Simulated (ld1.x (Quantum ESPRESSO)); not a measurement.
**Pseudopotential generation for C: ultrasoft, PBE**

Aim: build the potential from the settings below, then test how well it stands in for the atom: other configurations, scattering, ghost states and the plane-wave cutoff that it needs.

The numbers are computed with ld1.x (Quantum ESPRESSO) 7.5 (PBE, scalar-relativistic, spin-unpolarised reference atom).

**1. Settings**

Typed settings, in words:

* element: carbon (C, Z = 6)
* type: ultrasoft
* frozen core: [He]
* valence charge: 4
* reference configuration: 2s2 2p2
* partial waves: 2s (bound): rcut 0.80, rcutus 0.95 bohr; 2s channel at -0.45 Ry: rcut 0.80, rcutus 0.95 bohr; 2p (bound): rcut 1.60, rcutus 1.75 bohr; 2p channel at 1 Ry: rcut 1.60, rcutus 1.75 bohr; 3d channel at -0.1 Ry: rcut 1.40, rcutus 1.80 bohr; 3d channel at 0.95 Ry: rcut 1.40, rcutus 1.80 bohr
* local potential: all-electron potential smoothed inside 0.90 bohr (lloc = -1)
* core correction: a·sin(br)/r model core inside 0.70 bohr
* augmentation charge: built from norm-conserving waves at rcut, not smoothed further

The outer shells as boxes (Hund's rule for the drawing; the calculation is spin-unpolarised):

```
[He] core
2s [↑↓]
2p [↑ ][↑ ][  ]
```

An earlier all-electron run gives the scale for the radii.

All-electron outer shells of the reference configuration (PBE, scalar-relativistic, ld1.x):

```tsv
shell	level (eV)	outermost node (bohr)	outermost maximum (bohr)
1s	-273.38	–	0.17
2s	-13.75	0.38	1.22
2p	-5.29	–	1.20
```

**2. The generation run**

Input file C.in:

```
 &input
   title='C', zed=6., rel=1, dft='PBE', iswitch=3,
   config='[He] 2s2 2p2 3d-2',
   nld=3, rlderiv=1.95, eminld=-3.0, emaxld=5.0, deld=0.02
 /
 &inputp
   pseudotype=3, tm=.true., lloc=-1, rcloc=0.90,
   nlcc=.true., rcore=0.70,
   file_pseudopw='C.UPF', file_wfcaegen='ae.wfc', file_wfcncgen='nc.wfc', file_beta='beta', file_chi='chi', file_wfcusgen='us.wfc'
 /
6
2S  1  0   2.00   0.00  0.80  0.95  0.0
2S  1  0   0.00  -0.45  0.80  0.95  0.0
2P  2  1   2.00   0.00  1.60  1.75  0.0
2P  2  1   0.00   1.00  1.60  1.75  0.0
3D  3  2  -2.00  -0.10  1.40  1.80  0.0
3D  3  2  -2.00   0.95  1.40  1.80  0.0
 &test
   configts(1)='2s2 2p2'
 /
```

Launch:

```
ld1.x < C.in > C.out
```

Output in C.out (without the banner and most projector matrices):

```text
     Program LD1 v.7.5
     --------------------------- All-electron run ----------------------------

     C
     scalar relativistic calculation

     atomic number is  6.00
     dft =PBE   lsd =0 sic =0 latt =0  beta=0.20 tr2=1.0E-14
     Exchange-correlation= PBE
                           (   1   4   3   4   0   0   0)
     mesh =1073 r(mesh) = 100.30751 a.u. xmin = -7.00 dx = 0.01250
     1 Ry =  13.60569312 eV, c = 137.03599908

     n l     nl                  e(Ry)          e(Ha)          e(eV)
     1 0     1S 1( 2.00)       -20.0931       -10.0465      -273.3801
     2 0     2S 1( 2.00)        -1.0107        -0.5053       -13.7509
     2 1     2P 1( 2.00)        -0.3885        -0.1942        -5.2856

     final scf error:  9.9E-15 reached in  29 iterations

     Etot =     -75.529950 Ry,     -37.764975 Ha,   -1027.637314 eV

     Ekin =      75.328024 Ry,      37.664012 Ha,    1024.889976 eV
     Encl =    -176.093472 Ry,     -88.046736 Ha,   -2395.873743 eV
     Eh   =      35.391585 Ry,      17.695793 Ha,     481.527051 eV
     Exc  =     -10.156087 Ry,      -5.078043 Ha,    -138.180598 eV

     normalization and overlap integrals

     s(1S/1S) =  1.000000  <r> =   0.2706  <r2> =    0.0993  r(max) =   0.1730
     s(2S/2S) =  1.000000  <r> =   1.5715  <r2> =    2.9912  r(max) =   1.2162
     s(2P/2P) =  1.000000  <r> =   1.7999  <r2> =    4.2589  r(max) =   1.2011

     ------------------------ End of All-electron run ------------------------

     --------------------- Generating US pseudopotential ---------------------

      Generating local potential from pseudized AE potential:
      Matching radius rcloc =   0.9000

      Local pseudo, rcloc= 0.890 Estimated cut-off energy=    29.69 Ry

      Computing core charge for nlcc:

       r > 0.70 : true rho core
       r < 0.70 : rho core = a sin(br)/r    a=   1.06  b=   3.88

      Integrated core pseudo-charge :   0.24

      Wfc   2S  rcut= 0.805  Using Troullier-Martins method
      Wfc-us  2S rcutus= 0.959  Estimated cut-off energy=    45.66 Ry

      Wfc   2S  rcut= 0.805  Using Troullier-Martins method
      Wfc-us  2S rcutus= 0.959  Estimated cut-off energy=    46.40 Ry

      Wfc   2P  rcut= 1.581  Using Troullier-Martins method
      Wfc-us  2P rcutus= 1.748  Estimated cut-off energy=    25.29 Ry

      Wfc   2P  rcut= 1.581  Using Troullier-Martins method
      Wfc-us  2P rcutus= 1.748  Estimated cut-off energy=    35.53 Ry

      Wfc   3D  rcut= 1.395  Using Troullier-Martins method
      Wfc-us  3D rcutus= 1.792  Estimated cut-off energy=    31.59 Ry

      Wfc   3D  rcut= 1.395  Using Troullier-Martins method
      Wfc-us  3D rcutus= 1.792  Estimated cut-off energy=    32.57 Ry

     ------------------- End of pseudopotential generation -------------------

     [... the all-electron block is printed once more ...]


     Computing logarithmic derivative in   1.94354
     Computing logarithmic derivative in   1.94354
     Computing the partial wave expansion
     R is outside the sphere for l=    0 j= 0.00
     R is outside the sphere for l=    0 j= 0.00
     R is outside the sphere for l=    1 j= 0.00
     R is outside the sphere for l=    1 j= 0.00
     R is outside the sphere for l=    2 j= 0.00
     R is outside the sphere for l=    2 j= 0.00

     ---------------------- Testing the pseudopotential ----------------------

     C
     scalar relativistic calculation

     atomic number is  6.00   valence charge is  4.00
     dft =PBE   lsd =0 sic =0 latt =0  beta=0.20 tr2=1.0E-14
     mesh =1073 r(mesh) = 100.30751 xmin = -7.00 dx = 0.01250

     n l     nl             e AE (Ry)        e PS (Ry)    De AE-PS (Ry)
     1 0     2S   1( 2.00)       -1.01067       -1.01068        0.00001
     2 1     2P   1( 2.00)       -0.38849       -0.38849        0.00000

     eps = 3.7E-17  iter =  4

     Etot =     -75.529950 Ry,     -37.764975 Ha,   -1027.637314 eV
     Etotps =   -10.980559 Ry,      -5.490279 Ha,    -149.398115 eV

     Ekin =       5.028730 Ry,       2.514365 Ha,      68.419354 eV
     Encl =     -23.947584 Ry,     -11.973792 Ha,    -325.823485 eV
     Ehrt =       8.739415 Ry,       4.369708 Ha,     118.905799 eV
     Ecxc =      -3.158054 Ry,      -1.579027 Ha,     -42.967508 eV
     (Ecc =      -0.230764 Ry,      -0.115382 Ha,      -3.139702 eV)
     Epseu=       2.356934 Ry,       1.178467 Ha,      32.067725 eV

     ---------------------- End of pseudopotential test ----------------------
```

Run time: 1.8 s. Hardware: 1 thread of Intel Xeon 6975P-C, shared host. This counts the later configuration tests of the new file too.

All-electron and pseudo partial waves u(r) = r·R(r), from the program's wave files:

```
r (bohr)    2s AE   2s PS
   0.090  -0.3190  0.0504
   0.180  -0.3316  0.1053
   0.270  -0.2078  0.1682
   0.360  -0.0338  0.2408
   0.450   0.1471  0.3229
   0.540   0.3134  0.4117
   0.630   0.4563  0.5029
   0.720   0.5736  0.5906
   0.810   0.6653  0.6691
   0.900   0.7330  0.7332
   0.990   0.7792  0.7792
   1.080   0.8070  0.8070
   1.170   0.8194  0.8194
   1.260   0.8193  0.8193
   1.350   0.8091  0.8091
   1.440   0.7911  0.7911
   1.530   0.7671  0.7671
   1.620   0.7389  0.7389
   1.710   0.7075  0.7075
   1.800   0.6742  0.6742
   1.890   0.6398  0.6398
   1.980   0.6050  0.6050
   2.070   0.5702  0.5702
   2.160   0.5360  0.5360
   2.250   0.5027  0.5027
   2.340   0.4704  0.4704
```

**3. Configuration tests**

Input file C.test.in:

```
 &input
   title='C', zed=6., rel=1, dft='PBE', iswitch=2,
   config='[He] 2s2 2p2 3d-2'
 /
 &test
   file_pseudo='C.UPF', nconf=8,
   configts(1)='2s2 2p2',
   configts(2)='2s2 2p1',
   configts(3)='2s2 2p0',
   configts(4)='2s1 2p0',
   configts(5)='2s0 2p4',
   configts(6)='2s2 2p1.5',
   configts(7)='2s1 2p3',
   configts(8)='2s1 2p2'
 /
```

Launch:

```
ld1.x < C.test.in > C.test.out
```

C.test.out, the pseudopotential blocks:

```text
     ---------------------- Testing the pseudopotential ----------------------

     C
     scalar relativistic calculation

     atomic number is  6.00   valence charge is  4.00
     dft =PBE   lsd =0 sic =0 latt =0  beta=0.20 tr2=1.0E-14
     mesh =1073 r(mesh) = 100.30751 xmin = -7.00 dx = 0.01250

     n l     nl             e AE (Ry)        e PS (Ry)    De AE-PS (Ry)
     1 0     2S   1( 2.00)       -1.01067       -1.01068        0.00001
     2 1     2P   1( 2.00)       -0.38849       -0.38849        0.00000

     eps = 3.7E-17  iter =  4

     Etot =     -75.529949 Ry,     -37.764975 Ha,   -1027.637311 eV
     Etotps =   -10.980559 Ry,      -5.490279 Ha,    -149.398115 eV

     Ekin =       5.028730 Ry,       2.514365 Ha,      68.419354 eV
     Encl =     -23.947584 Ry,     -11.973792 Ha,    -325.823485 eV
     Ehrt =       8.739415 Ry,       4.369708 Ha,     118.905799 eV
     Ecxc =      -3.158054 Ry,      -1.579027 Ha,     -42.967508 eV
     (Ecc =      -0.230764 Ry,      -0.115382 Ha,      -3.139702 eV)
     Epseu=       2.356934 Ry,       1.178467 Ha,      32.067725 eV

     ---------------------- End of pseudopotential test ----------------------

     ---------------------- Testing the pseudopotential ----------------------

     C
     [...]
     n l     nl             e AE (Ry)        e PS (Ry)    De AE-PS (Ry)
     1 0     2S   1( 2.00)       -1.89321       -1.89219       -0.00102
     2 1     2P   1( 1.00)       -1.24984       -1.24685       -0.00299

     eps = 8.3E-15  iter =  7

     Etot =     -74.731642 Ry,     -37.365821 Ha,   -1016.775790 eV
     Etotps =   -10.183192 Ry,      -5.091596 Ha,    -138.549388 eV
     dEtot_ae =       0.798307 Ry
     dEtot_ps =       0.797367 Ry,   Delta E=       0.000940 Ry

     [...]
     ---------------------- End of pseudopotential test ----------------------

     ---------------------- Testing the pseudopotential ----------------------

     C
     [...]
     n l     nl             e AE (Ry)        e PS (Ry)    De AE-PS (Ry)
     1 0     2S   1( 2.00)       -2.96779       -2.96042       -0.00737  !
     2 1     2P   1( 0.00)       -2.33472       -2.31871       -0.01601  !

     eps = 7.8E-17  iter =  7

     Etot =     -72.956190 Ry,     -36.478095 Ha,    -992.619534 eV
     Etotps =    -8.415996 Ry,      -4.207998 Ha,    -114.505464 eV
     dEtot_ae =       2.573759 Ry
     dEtot_ps =       2.564563 Ry,   Delta E=       0.009197 Ry

     [...]
     ---------------------- End of pseudopotential test ----------------------

     ---------------------- Testing the pseudopotential ----------------------

     C
     [...]
     n l     nl             e AE (Ry)        e PS (Ry)    De AE-PS (Ry)
     1 0     2S   1( 1.00)       -4.12371       -4.10277       -0.02094  !
     2 1     2P   1( 0.00)       -3.53554       -3.50391       -0.03163  !

     eps = 7.7E-15  iter =  7

     Etot =     -69.413985 Ry,     -34.706993 Ha,    -944.425382 eV
     Etotps =    -4.886438 Ry,      -2.443219 Ha,     -66.483382 eV
     dEtot_ae =       6.115964 Ry
     dEtot_ps =       6.094120 Ry,   Delta E=       0.021844 Ry

     [...]
     ---------------------- End of pseudopotential test ----------------------

     ---------------------- Testing the pseudopotential ----------------------

     C
     [...]
     n l     nl             e AE (Ry)        e PS (Ry)    De AE-PS (Ry)
     1 0     2S   1( 0.00)       -1.07284       -1.07059       -0.00224
     2 1     2P   1( 4.00)       -0.44775       -0.44814        0.00039

     eps = 1.7E-15  iter =  9

     Etot =     -74.282291 Ry,     -37.141146 Ha,   -1010.662061 eV
     Etotps =    -9.735485 Ry,      -4.867742 Ha,    -132.458016 eV
     dEtot_ae =       1.247658 Ry
     dEtot_ps =       1.245074 Ry,   Delta E=       0.002584 Ry

     [...]
     ---------------------- End of pseudopotential test ----------------------

     ---------------------- Testing the pseudopotential ----------------------

     C
     [...]
     n l     nl             e AE (Ry)        e PS (Ry)    De AE-PS (Ry)
     1 0     2S   1( 2.00)       -1.42412       -1.42406       -0.00006
     2 1     2P   1( 1.50)       -0.78795       -0.78725       -0.00070

     eps = 8.7E-15  iter =  8

     Etot =     -75.238653 Ry,     -37.619327 Ha,   -1023.674028 eV
     Etotps =   -10.689379 Ry,      -5.344690 Ha,    -145.436411 eV
     dEtot_ae =       0.291296 Ry
     dEtot_ps =       0.291180 Ry,   Delta E=       0.000116 Ry

     [...]
     ---------------------- End of pseudopotential test ----------------------

     ---------------------- Testing the pseudopotential ----------------------

     C
     [...]
     n l     nl             e AE (Ry)        e PS (Ry)    De AE-PS (Ry)
     1 0     2S   1( 1.00)       -1.04376       -1.04293       -0.00083
     2 1     2P   1( 3.00)       -0.41985       -0.42029        0.00045

     eps = 9.2E-15  iter =  8

     Etot =     -74.906837 Ry,     -37.453419 Ha,   -1019.159439 eV
     Etotps =   -10.358084 Ry,      -5.179042 Ha,    -140.928915 eV
     dEtot_ae =       0.623112 Ry
     dEtot_ps =       0.622475 Ry,   Delta E=       0.000637 Ry

     [...]
     ---------------------- End of pseudopotential test ----------------------

     ---------------------- Testing the pseudopotential ----------------------

     C
     [...]
     n l     nl             e AE (Ry)        e PS (Ry)    De AE-PS (Ry)
     1 0     2S   1( 1.00)       -1.90007       -1.89914       -0.00093
     2 1     2P   1( 2.00)       -1.25670       -1.25625       -0.00044

     eps = 1.4E-15  iter =  7

     Etot =     -74.088243 Ry,     -37.044121 Ha,   -1008.021894 eV
     Etotps =    -9.539097 Ry,      -4.769549 Ha,    -129.786030 eV
     dEtot_ae =       1.441707 Ry
     dEtot_ps =       1.441462 Ry,   Delta E=       0.000245 Ry

     [...]
     ---------------------- End of pseudopotential test ----------------------
```

The tests as a table, with energies relative to 2s2 2p2.

```tsv
valence configuration	charge	ΔE all-electron (eV)	error AE − PS (meV)
2s2 2p1	+1	10.862	+13
2s2 2p0	+2	35.018	+125
2s1 2p0	+3	83.212	+297
2s0 2p4	0	16.975	+35
2s2 2p1.5	+0.5	3.963	+1.6
2s1 2p3	0	8.478	+8.7
2s1 2p2	+1	19.615	+3.3
```

**4. Logarithmic derivatives**

Taken from the files of the generation run. The phase is arctan(r·u′/u) with u = r·R, unwrapped, with energies in Ry. A pole is an energy at which the radial function vanishes at the test radius. The pseudo phase is shifted by a multiple of π to meet the all-electron one at the reference energy. Levels narrower than the energy grid can be missing from the poles. Left out: d, where the overlap operator is not positive , so their phases aren't trusted. The last column is the largest difference on the grid between −1 and +1 Ry.

| channel | radius (bohr) | reference (Ry) | poles AE | poles PS | window around the reference with phases within 0.05 rad (Ry) | largest difference near zero (rad) |
| --- | --- | --- | --- | --- | --- | --- |
| s | 1.94 | -1.01 | 0.29 | 0.29 | the whole range | 0.000 |
| p | 1.94 | -0.39 | 0.78 | 0.79 | below 2.4 | 0.003 |

Phases (rad) along the scan:

```
E (Ry)    p AE    p PS    s AE    s PS
 -3.00   1.234   1.237   1.148   1.148
 -2.52   1.190   1.193   1.049   1.049
 -2.04   1.122   1.125   0.845   0.845
 -1.56   1.001   1.004   0.292   0.292
 -1.08   0.724   0.727  -0.765  -0.765
 -0.60  -0.112  -0.111  -1.280  -1.280
 -0.12  -1.090  -1.090  -1.478  -1.478
  0.36  -1.434  -1.433  -1.582  -1.582
  0.84  -1.585  -1.584  -1.653  -1.653
  1.32  -1.680  -1.683  -1.710  -1.710
  1.80  -1.758  -1.769  -1.764  -1.764
  2.28  -1.838  -1.872  -1.822  -1.822
  2.76  -1.936  -2.039  -1.892  -1.892
  3.24  -2.082  -2.450  -1.988  -1.987
  3.72  -2.339  -3.581  -2.133  -2.132
  4.20  -2.851  -4.292  -2.388  -2.385
  4.68  -3.580  -4.526  -2.863  -2.855
```

**5. Cutoff and ghost test in a Bessel basis**

A separate test, outside the generator: the pseudo-atom's Hamiltonian at the reference potential is diagonalised in spherical Bessel functions j_l(qr) that vanish at 20 bohr, with q² up to the cutoff.

No cutoffs are read. The overlap operator is not positive in d (lowest eigenvalue -611.559), so the test is not defined there. The ghost test is not conclusive.

**6. Results**

| quantity | value |
| --- | --- |
| cutoffs | not determined |
| bound ghosts | not determined |
| largest test error (AE − PS) | +297 meV, for 2s1 2p0 |
| largest phase difference near zero energy, channels read | 0.003 rad |
| lowest eigenvalue of the overlap (Bessel basis) | -611.559 (d) |

What this shows: The overlap operator is not positive definite in d, so a plane-wave run would break down once the basis is large enough. By total energies transferability is poor: the largest error is 297 meV on 83.2 eV, for 2s1 2p0. That test lies far up in energy; among those under 40 eV, nearer to bonding, the largest error is 125 meV. No cutoffs are read. Ghosts could not be judged. Near zero energy the phases of the channels with partial waves that could be evaluated agree within 0.003 rad. All of this concerns the isolated atom, not yet a solid.
